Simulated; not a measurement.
# S on a GaP(111) slab cut from the F-43m phase: a line through an energy map

One line of a two-coordinate grid on S on a GaP(111) slab cut from the F-43m phase (4 atoms of substrate and one adsorbate in a 1 × 1 cell): position of S5 along the long diagonal of the hexagonal surface cell, from above Ga4 is varied, at height of S5 above the plane of Ga4 = 1.83 Å.

Method: DFT PBEsol, scalar-relativistic, plane waves, PAW.

21 further runs of the same task are left out: 21 set aside as unsound or not needed.

## Step 1: The structure to begin with

Symmetry: P3m1, No. 156, trigonal system. Conventional cell: a = 3.846 Å, b = 3.846 Å, c = 20.889 Å, α = 90.00°, β = 90.00°, γ = 120.00°. P (site symmetry 3m) has 3 Ga at 2.36 Å as nearest neighbours. Ga (site symmetry 3m) is surrounded by 4 P at 2.36 to 2.55 Å. P (site symmetry 3m) is surrounded by 4 Ga at 2.29 to 2.55 Å. Ga (site symmetry 3m) is surrounded by 1 S at 1.83 Å and 3 P at 2.29 Å. S (site symmetry 3m) is surrounded by 1 Ga at 1.83 Å.

Coordinates:

```
P Ga S
1.0
     3.84587    0.00000    0.00000
    -1.92293    3.33062    0.00000
     0.00000    0.00000   20.88873
P Ga S
2 2 1
Direct
  0.00000 0.00000 0.19149
  0.33333 0.66667 0.35129
  0.33333 0.66667 0.22907
  0.66667 0.33333 0.37765
  0.66667 0.33333 0.46526
```

This is the geometry of the first run shown, built on a cell relaxed beforehand with the same method.

## Step 2: Plan of the line

Atoms count from 1 in the order of the input.

S is moved along a line over the surface and along the normal, above a rigid substrate.

First coordinate, position of S5 along the long diagonal of the hexagonal surface cell, from above Ga4: 9 values from 0.00 to 5.92 Å, periodic. Second coordinate, height of S5 above the plane of Ga4: 8 values from 0.03 to 4.03 Å.

Nothing else is relaxed. Points are written as (first, second).

## Step 3: The run at (0.00 Å, 1.83 Å)

The cell repeats along c, and a dipole correction in the vacuum removes the field between the copies.

input.yaml reads:

```yaml
crystal:
  lattice:
    - [3.8458659565, 0.0, 0.0]
    - [-1.9229329783, 3.3306176179, 0.0]
    - [0.0, 0.0, 20.8887347959]
  atoms:
    - { symbol: P, position: [0.0, 0.0, 0.1914907743] }
    - { symbol: Ga, position: [0.3333333333, 0.6666666667, 0.2290724713] }
    - { symbol: P, position: [0.3333333333, 0.6666666667, 0.3512942673] }
    - { symbol: Ga, position: [0.6666666667, 0.3333333333, 0.3776549836] }
    - { symbol: S, position: [0.6666666667, 0.3333333333, 0.4652620128], spin: 2.0 }
basis:
  ecutwfc: 420
kpoints:
  mp_grid: { grid: [9, 9, 1] }
hamiltonian:
  xc: pbesol
  pseudopotentials: { kind: paw, paw: { folder: soft_1 } }
scf:
  occupations: { method: gaussian, width: 0.05 }
output:
  forces: true
  eigenvalues: true
  populations: true
magnetization:
  spin_polarized: true
efield:
  axis: 3
  dipole_correction: true
  ramp_width: 0.04
```

Run with:

```console
dft run input.yaml --threads 1 --pin off --max-ram 3072MiB --backend cpu --events-out ev --progress --plain --runs-dir out
```

The program printed, cut to the lines that bear on the results:

```text
Warning: <dir> the record states the generating functional pbe (its physics header spells it `PBE`), which answers neither for hamiltonian.xc's functional nor for the pbesol family's — results may be inconsistent (PPs are generated against a specific XC)
[...]
Warning: RAYON_NUM_THREADS=1 ignored (pool sized by the plan → 1); use --threads N
[...]
Pseudopotentials: kind: paw
Pseudopotential: P, paw, valence charge 5, recommended cutoff 420 eV (normal), <dir>
Pseudopotential: Ga, paw, valence charge 13, recommended cutoff 420 eV (normal), <dir>
Pseudopotential: S, paw, valence charge 6, recommended cutoff 420 eV (normal), <dir>
Functional definition: PBEsol
[...]
Crystal: 5 atoms, lattice volume = 267.566 Å³
Basis set: ecut = 420 eV, 5193 PW (Γ), exchange–correlation on 54×54×288 points (8 copies of the dense FFT grid, shifted against one another)
Bands: 27, of which v1, the nominal top of the filled ones, is band 21 counted from 1 (20 counted from 0)
Symmetry: 6 space group operations
k-points: 12 of 81 (time reversal used)
[...]
Starting moments: Σ|m| = 2 μB on 1 of 5 sites
[...]
SCF iter   1: F=—  HF=-9848.866684 eV  |F-HF|=—  |Δ(HF+E_count)|=         —  Δρ=1.90e-2 (↑1.43e-2 ↓1.90e-2)  dr2=1.87e0  dr2_m=2.71e-1  M=1.041 μB ∫|m|=1.088 μB  β_m=0.30  ethr=3.10e-3  p=-0.000 e·Å  D=-2.34e-6 V/Å  ΔV_dip=0.00 eV  dr2_dipole=1.87e-2  V_vac-E_F(+/−)=7.01/7.01 eV  [...]
spin=Collinear: LDOS preconditioning applied to the charge; magnetization (m = ρ↑ − ρ↓) channel mixes plain (no charge-response kernel on spin).
[...]
SCF converged after 21 iterations
Magnetization: 1.0037 μB (21.5019 up, 20.4981 down)
Absolute magnetization: 1.0325 μB (∫|ρ↑−ρ↓|, with the PAW one-centre terms)
Spin contamination: 0.0144 ħ² per cell (⟨S²⟩ above its minimum at these occupations)
Per-site moments (μB) at R_I (Å): [(0.11117448111485496, 0.971479700153888), (0.004665149164632968, 0.971479700153888), (0.11711836267672963, 0.9436639574730029), (0.007634169374385936, 0.7548749996763804), (0.2170129086786939, 0.7548749996763804)]
Free energy (F): -9848.730083 eV
[...]
E sigma→0 (E₀):  -9848.728390 eV
Entropy (-TS):   -0.003386 eV (-0.677 meV/atom)
Fermi energy:    -1.458080 eV
Dipole field:    D = -0.044659 V/Å  (p = -0.066036 e·Å, saw-weighted, corrected)
Work function:   Φ+ = 6.5797 eV   Φ− = 5.6468 eV
Levels:          The Fermi level and band energies are counted from a zero that moves with the ramp; work functions are not
[...]
--- Forces (eV/Å), atoms counted from 1 ---
  atom   1  P      0.00000000     0.00000000     0.64689728
  atom   2  Ga     0.00000000     0.00000000    -0.02040379
  atom   3  P      0.00000000    -0.00000000    -2.71372351
  atom   4  Ga     0.00000000    -0.00000000    -8.76929123
  atom   5  S      0.00000000     0.00000000    10.85652243
[...]
--- Band table (eV; the first three rows and the last of 24) ---
[... band rows left out ...]
[...]
--- Löwdin populations: 5 sites ---
  site symbol       q [e]    m [muB]
     0      P      5.0009     0.2472
     1     Ga     12.9576    -0.0085
     2      P      4.9308     0.2204
     3     Ga     12.8943    -0.0292
     4      S      6.0126     0.5702
  spilling = 0.004854 (of n_electrons = 42.000000)
```

It took 17 s on 1 thread of Intel Xeon 6975P-C (Granite Rapids), shared host; peak memory 0.54 GiB.

Read from this run: work function 6.58 eV (top face), 5.65 eV (bottom face); dipole along +c -0.066 e·Å per cell.

## Step 4: The run at (0.74 Å, 1.83 Å)

input.yaml, as its differences from that of step 3:

```diff
@@ -10,3 +10,3 @@
     - { symbol: Ga, position: [0.6666666667, 0.3333333333, 0.3776549836] }
-    - { symbol: S, position: [0.6666666667, 0.3333333333, 0.4652620128], spin: 2.0 }
+    - { symbol: S, position: [0.7777777778, 0.2222222222, 0.4652620128], spin: 2.0 }
 basis:
```

Run with:

```console
dft run input.yaml --threads 1 --pin off --max-ram 3072MiB --backend cpu --events-out ev --progress --plain --runs-dir out
```

The program printed, cut to the lines that bear on the results:

```text
Warning: <dir> the record states the generating functional pbe (its physics header spells it `PBE`), which answers neither for hamiltonian.xc's functional nor for the pbesol family's — results may be inconsistent (PPs are generated against a specific XC)
[...]
Warning: RAYON_NUM_THREADS=1 ignored (pool sized by the plan → 1); use --threads N
[...]
Pseudopotentials: kind: paw
Pseudopotential: P, paw, valence charge 5, recommended cutoff 420 eV (normal), <dir>
Pseudopotential: Ga, paw, valence charge 13, recommended cutoff 420 eV (normal), <dir>
Pseudopotential: S, paw, valence charge 6, recommended cutoff 420 eV (normal), <dir>
Functional definition: PBEsol
[...]
Crystal: 5 atoms, lattice volume = 267.566 Å³
Basis set: ecut = 420 eV, 5193 PW (Γ), exchange–correlation on 54×54×288 points (8 copies of the dense FFT grid, shifted against one another)
Bands: 27, of which v1, the nominal top of the filled ones, is band 21 counted from 1 (20 counted from 0)
Symmetry: 2 space group operations
k-points: 25 of 81 (time reversal used)
[...]
Free energy (F): -9849.781142 eV
[...]
E sigma→0 (E₀):  -9849.779173 eV
Entropy (-TS):   -0.003939 eV (-0.788 meV/atom)
Fermi energy:    -1.429582 eV
Dipole field:    D = -0.042320 V/Å  (p = -0.062578 e·Å, saw-weighted, corrected)
Work function:   Φ+ = 6.5226 eV   Φ− = 5.6386 eV
Levels:          The Fermi level and band energies are counted from a zero that moves with the ramp; work functions are not
[...]
--- Forces (eV/Å), atoms counted from 1 ---
  atom   1  P      0.03069078    -0.01771933     0.68777402
  atom   2  Ga    -0.04894925     0.02826087    -0.22274004
  atom   3  P      0.26684250    -0.15406159    -1.80756308
  atom   4  Ga    -1.65997458     0.95838677    -2.97533084
  atom   5  S      1.41139044    -0.81486665     4.31785658
[...]
--- Band table (eV; the first three rows and the last of 50) ---
[... band rows left out ...]
[...]
--- Löwdin populations: 5 sites ---
  site symbol       q [e]    m [muB]
     0      P      5.0014     0.1714
     1     Ga     12.9632     0.0004
     2      P      4.9241     0.0743
     3     Ga     12.8661    -0.0046
     4      S      6.0491     0.2403
  spilling = 0.004671 (of n_electrons = 42.000000)
```

Wall time 46 s (1 thread of Intel Xeon 6975P-C (Granite Rapids), shared host); peak memory 0.64 GiB.

Read from this run: work function 6.52 eV (top face), 5.64 eV (bottom face); dipole along +c -0.063 e·Å per cell.

## Step 5: Grid point (2.22 Å, 1.83 Å)

input.yaml, as its differences from that of step 4:

```diff
@@ -10,3 +10,3 @@
     - { symbol: Ga, position: [0.6666666667, 0.3333333333, 0.3776549836] }
-    - { symbol: S, position: [0.7777777778, 0.2222222222, 0.4652620128], spin: 2.0 }
+    - { symbol: S, position: [1.0, 0.0, 0.4652620128], spin: 2.0 }
 basis:
```

Run with:

```console
dft run input.yaml --threads 1 --pin off --max-ram 3072MiB --backend cpu --events-out ev --progress --plain --runs-dir out
```

The program printed, cut to the lines that bear on the results:

```text
[...]
SCF converged after 24 iterations
Magnetization: 0.9837 μB (21.4918 up, 20.5082 down)
Absolute magnetization: 1.0270 μB (∫|ρ↑−ρ↓|, with the PAW one-centre terms)
Spin contamination: 0.0165 ħ² per cell (⟨S²⟩ above its minimum at these occupations)
Per-site moments (μB) at R_I (Å): [(0.06057950915375667, 0.971479700153888), (0.0022651049350359883, 0.971479700153888), (0.06905362607703806, 0.9436639574730027), (0.0016214613202187708, 0.9436639574730027), (0.6194007299717912, 1.186905820802104)]
Free energy (F): -9849.861689 eV
[...]
E sigma→0 (E₀):  -9849.858864 eV
Entropy (-TS):   -0.005651 eV (-1.130 meV/atom)
Fermi energy:    -1.479899 eV
Dipole field:    D = -0.042434 V/Å  (p = -0.062746 e·Å, saw-weighted, corrected)
Work function:   Φ+ = 6.6398 eV   Φ− = 5.7534 eV
Levels:          The Fermi level and band energies are counted from a zero that moves with the ramp; work functions are not
[...]
--- Forces (eV/Å), atoms counted from 1 ---
  atom   1  P      0.00000000     0.00000000     0.65856328
  atom   2  Ga     0.00000000    -0.00000000    -0.18599745
  atom   3  P      0.00000000     0.00000000    -1.23206277
  atom   4  Ga     0.00000000     0.00000000     1.55538276
  atom   5  S     -0.00000000    -0.00000000    -0.79588738
[...]
--- Band table (eV; the first three rows and the last of 24) ---
  k-point 0 ↑: bands = ["-16.2448", "-16.1740", "-16.1740", "-16.0700", "-16.0700", "-15.5918", "-15.5240", "-15.5240", "-15.4501", "-15.4501", "-14.2626", "-12.6889", "-11.9467", "-6.0761", "-3.3619", "-2.5827", "-2.5827", "-2.0076", "-2.0076", "-1.3420", "-1.3420", "-1.3159", "0.0938", [...]
--- Löwdin populations: 5 sites ---
  site symbol       q [e]    m [muB]
     0      P      5.0098     0.1304
     1     Ga     12.9675    -0.0057
     2      P      4.8933     0.1202
     3     Ga     12.8682    -0.0391
     4      S      6.0955     0.7749
  spilling = 0.003943 (of n_electrons = 42.000000)
```

Wall time 22 s (1 thread of Intel Xeon 6975P-C (Granite Rapids), shared host); peak memory 0.54 GiB.

Read from this run: work function 6.64 eV (top face), 5.75 eV (bottom face); dipole along +c -0.063 e·Å per cell.

## Step 6: The run at (2.96 Å, 1.83 Å)

input.yaml, as its differences from that of step 5:

```diff
@@ -10,3 +10,3 @@
     - { symbol: Ga, position: [0.6666666667, 0.3333333333, 0.3776549836] }
-    - { symbol: S, position: [1.0, 0.0, 0.4652620128], spin: 2.0 }
+    - { symbol: S, position: [1.1111111111, -0.1111111111, 0.4652620128], spin: 2.0 }
 basis:
```

Run with:

```console
dft run input.yaml --threads 1 --pin off --max-ram 3072MiB --backend cpu --events-out ev --progress --plain --runs-dir out
```

The program printed, cut to the lines that bear on the results:

```text
Warning: <dir> the record states the generating functional pbe (its physics header spells it `PBE`), which answers neither for hamiltonian.xc's functional nor for the pbesol family's — results may be inconsistent (PPs are generated against a specific XC)
[...]
Warning: RAYON_NUM_THREADS=1 ignored (pool sized by the plan → 1); use --threads N
[...]
Pseudopotentials: kind: paw
Pseudopotential: P, paw, valence charge 5, recommended cutoff 420 eV (normal), <dir>
Pseudopotential: Ga, paw, valence charge 13, recommended cutoff 420 eV (normal), <dir>
Pseudopotential: S, paw, valence charge 6, recommended cutoff 420 eV (normal), <dir>
Functional definition: PBEsol
[...]
Crystal: 5 atoms, lattice volume = 267.566 Å³
Basis set: ecut = 420 eV, 5193 PW (Γ), exchange–correlation on 54×54×288 points (8 copies of the dense FFT grid, shifted against one another)
Bands: 27, of which v1, the nominal top of the filled ones, is band 21 counted from 1 (20 counted from 0)
Symmetry: 2 space group operations
k-points: 25 of 81 (time reversal used)
[...]
Free energy (F): -9850.231803 eV
[...]
E sigma→0 (E₀):  -9850.229608 eV
Entropy (-TS):   -0.004391 eV (-0.878 meV/atom)
Fermi energy:    -1.269961 eV
Dipole field:    D = -0.031924 V/Å  (p = -0.047206 e·Å, saw-weighted, corrected)
Work function:   Φ+ = 6.2767 eV   Φ− = 5.6099 eV
Levels:          The Fermi level and band energies are counted from a zero that moves with the ramp; work functions are not
[...]
--- Forces (eV/Å), atoms counted from 1 ---
  atom   1  P     -0.08755504     0.05054993     0.76524536
  atom   2  Ga    -0.06596497     0.03808489    -0.51695945
  atom   3  P     -0.03587845     0.02071443    -0.37301740
  atom   4  Ga    -0.48157247     0.27803600     1.90270080
  atom   5  S      0.67097275    -0.38738630    -1.77796380
[...]
--- Band table (eV; the first three rows and the last of 50) ---
[... band rows left out ...]
[...]
--- Löwdin populations: 5 sites ---
  site symbol       q [e]    m [muB]
     0      P      5.0172    -0.0215
     1     Ga     12.9634     0.0160
     2      P      4.8899     0.0306
     3     Ga     12.8477    -0.0087
     4      S      6.1062     0.1791
  spilling = 0.004183 (of n_electrons = 42.000000)
```

Wall time 34 s (1 thread of Intel Xeon 6975P-C (Granite Rapids), shared host); peak memory 0.65 GiB.

Read from this run: work function 6.28 eV (top face), 5.61 eV (bottom face); dipole along +c -0.047 e·Å per cell.

## Step 7: The run at (3.70 Å, 1.83 Å)

input.yaml, as its differences from that of step 6:

```diff
@@ -10,3 +10,3 @@
     - { symbol: Ga, position: [0.6666666667, 0.3333333333, 0.3776549836] }
-    - { symbol: S, position: [1.1111111111, -0.1111111111, 0.4652620128], spin: 2.0 }
+    - { symbol: S, position: [1.2222222222, -0.2222222222, 0.4652620128], spin: 2.0 }
 basis:
```

Run with:

```console
dft run input.yaml --threads 1 --pin off --max-ram 3072MiB --backend cpu --events-out ev --progress --plain --runs-dir out
```

The program printed, cut to the lines that bear on the results:

```text
[...]
WARN: the starting moments were not kept: the SCF closed with an absolute magnetisation of 1.2e-5 μB, where they sum to 2 μB in size (1 site). That is at most 0.1 of that sum. Measured as dr2_m measures the in/out step, that magnetisation stands 1.7e-11 eV from none, at or under the [...]
SCF converged after 18 iterations
Magnetization: -0.0000 μB (21.0000 up, 21.0000 down)
Absolute magnetization: 0.0000 μB (∫|ρ↑−ρ↓|, with the PAW one-centre terms)
Spin contamination: 0.0000 ħ² per cell (⟨S²⟩ above its minimum at these occupations)
Per-site moments (μB) at R_I (Å): [(-9.073335129251023e-7, 0.9714797000717694), (1.9258593431726802e-7, 0.9714797000717694), (-1.485781343897096e-6, 0.9436639573819235), (4.7452747188042027e-7, 0.9436639573819235), (-1.7816515480757087e-6, 1.0283799174378572)]
Free energy (F): -9850.572956 eV
[...]
E sigma→0 (E₀):  -9850.572498 eV
Entropy (-TS):   -0.000914 eV (-0.183 meV/atom)
Fermi energy:    -0.873607 eV
Dipole field:    D = -0.006045 V/Å  (p = -0.008939 e·Å, saw-weighted, corrected)
Work function:   Φ+ = 5.5574 eV   Φ− = 5.4311 eV
Levels:          The Fermi level and band energies are counted from a zero that moves with the ramp; work functions are not
[...]
--- Forces (eV/Å), atoms counted from 1 ---
  atom   1  P     -0.04419823     0.02551786     0.90972578
  atom   2  Ga    -0.09859676     0.05692487    -0.97821625
  atom   3  P      0.52645457    -0.30394869     0.59059868
  atom   4  Ga    -0.28045625     0.16192149     1.71844327
  atom   5  S     -0.10320594     0.05958598    -2.24054686
[...]
--- Band table (eV; the first three rows and the last of 50) ---
  k-point 0 ↑: bands = ["-16.2922", "-16.2175", "-16.2111", "-16.1057", "-16.0793", "-15.4708", "-15.3655", "-15.3604", "-15.2902", "-15.2872", "-14.5343", "-12.3371", "-11.5382", "-6.1384", "-3.3930", "-3.2980", "-2.6082", "-1.8108", "-1.1867", "-1.0669", "-0.7855", "-0.7453", "0.5379", [...]
--- Löwdin populations: 5 sites ---
  site symbol       q [e]    m [muB]
     0      P      5.0300    -0.0000
     1     Ga     12.9658     0.0000
     2      P      4.8865    -0.0000
     3     Ga     12.8155     0.0000
     4      S      6.1110    -0.0000
  spilling = 0.004552 (of n_electrons = 42.000000)
```

It took 37 s on 1 thread of Intel Xeon 6975P-C (Granite Rapids), shared host; peak memory 0.65 GiB.

From the log: work function 5.56 eV (top face), 5.43 eV (bottom face); dipole along +c -0.009 e·Å per cell.

## Step 8: Changed: ecutwfc 36.7 Ry, preconditioner kerker

input.yaml, as its differences from that of step 7:

```diff
@@ -12,3 +12,3 @@
 basis:
-  ecutwfc: 420
+  ecutwfc: "36.7 Ry"
 kpoints:
@@ -20,2 +20,3 @@
   occupations: { method: gaussian, width: 0.05 }
+  mixing: { preconditioner: kerker }
 output:
@@ -23,3 +24,2 @@
   eigenvalues: true
-  populations: true
 magnetization:
```

Run with:

```console
dft run input.yaml --threads 1 --pin off --max-ram 3072MiB --backend cpu --events-out ev --progress --plain --runs-dir out
```

The program printed, cut to the lines that bear on the results:

```text
Warning: <dir> the record states the generating functional pbe (its physics header spells it `PBE`), which answers neither for hamiltonian.xc's functional nor for the pbesol family's — results may be inconsistent (PPs are generated against a specific XC)
[...]
Warning: RAYON_NUM_THREADS=1 ignored (pool sized by the plan → 1); use --threads N
[...]
Pseudopotentials: kind: paw
Pseudopotential: P, paw, valence charge 5, recommended cutoff 420 eV (normal), <dir>
Pseudopotential: Ga, paw, valence charge 13, recommended cutoff 420 eV (normal), <dir>
Pseudopotential: S, paw, valence charge 6, recommended cutoff 420 eV (normal), <dir>
Functional definition: PBEsol
[...]
Crystal: 5 atoms, lattice volume = 267.566 Å³
Basis set: ecut = 499.3289376138798 eV, 6671 PW (Γ), exchange–correlation on 60×60×320 points (8 copies of the dense FFT grid, shifted against one another)
Bands: 27, of which v1, the nominal top of the filled ones, is band 21 counted from 1 (20 counted from 0)
Symmetry: 2 space group operations
k-points: 25 of 81 (time reversal used)
[...]
Starting moments: Σ|m| = 2 μB on 1 of 5 sites
[...]
WARN: the starting moments were not kept: the SCF closed with an absolute magnetisation of 1.3e-5 μB, where they sum to 2 μB in size (1 site). That is at most 0.1 of that sum. Measured as dr2_m measures the in/out step, that magnetisation stands 1.6e-11 eV from none, at or under the [...]
SCF converged after 46 iterations
Magnetization: 0.0000 μB (21.0000 up, 21.0000 down)
Absolute magnetization: 0.0000 μB (∫|ρ↑−ρ↓|, with the PAW one-centre terms)
Spin contamination: 0.0000 ħ² per cell (⟨S²⟩ above its minimum at these occupations)
Per-site moments (μB) at R_I (Å): [(-1.4840921168887742e-6, 0.9714797000717694), (2.9092952770118155e-7, 0.9714797000717694), (1.0857080648334977e-7, 0.9436639573819235), (-9.923614427428644e-8, 0.9436639573819235), (3.758361385910612e-6, 1.0283799174378572)]
Free energy (F): -9850.575813 eV
[...]
E sigma→0 (E₀):  -9850.575356 eV
Entropy (-TS):   -0.000913 eV (-0.183 meV/atom)
Fermi energy:    -0.873759 eV
Dipole field:    D = -0.006045 V/Å  (p = -0.008939 e·Å, saw-weighted, corrected)
Work function:   Φ+ = 5.5574 eV   Φ− = 5.4311 eV
Levels:          The Fermi level and band energies are counted from a zero that moves with the ramp; work functions are not
[...]
--- Forces (eV/Å), atoms counted from 1 ---
  atom   1  P     -0.04420917     0.02552418     0.90962591
  atom   2  Ga    -0.09859145     0.05692180    -0.97818240
  atom   3  P      0.52642622    -0.30393232     0.59055200
  atom   4  Ga    -0.28039038     0.16188346     1.71891416
  atom   5  S     -0.10323579     0.05960321    -2.24089877
[...]
--- Band table (eV; the first three rows and the last of 50) ---
[... band rows left out ...]
[...]
```

Wall time 78 s (1 thread of Intel Xeon 6975P-C (Granite Rapids), shared host); peak memory 0.75 GiB.

| run | ending | energy change | gap (eV) | force (eV/Å) | cycles | time |
| --- | --- | --- | --- | --- | --- | --- |
| step 7 | converged | 0 | 0.00 | 2.24 | 18 | 37 s |
| variant | converged | -0.6 meV/atom | 0.00 | 2.24 | 46 | 78 s |

Changing the cutoff and mixing moves the energy by -0.6 meV/atom. More plane waves (499.329 against 420 eV) lower the energy, so the reference carries about that much basis error. Cost: 46 SCF cycles against 18, 78 s against 37 s.

(Part 1 of 2 ends here.)
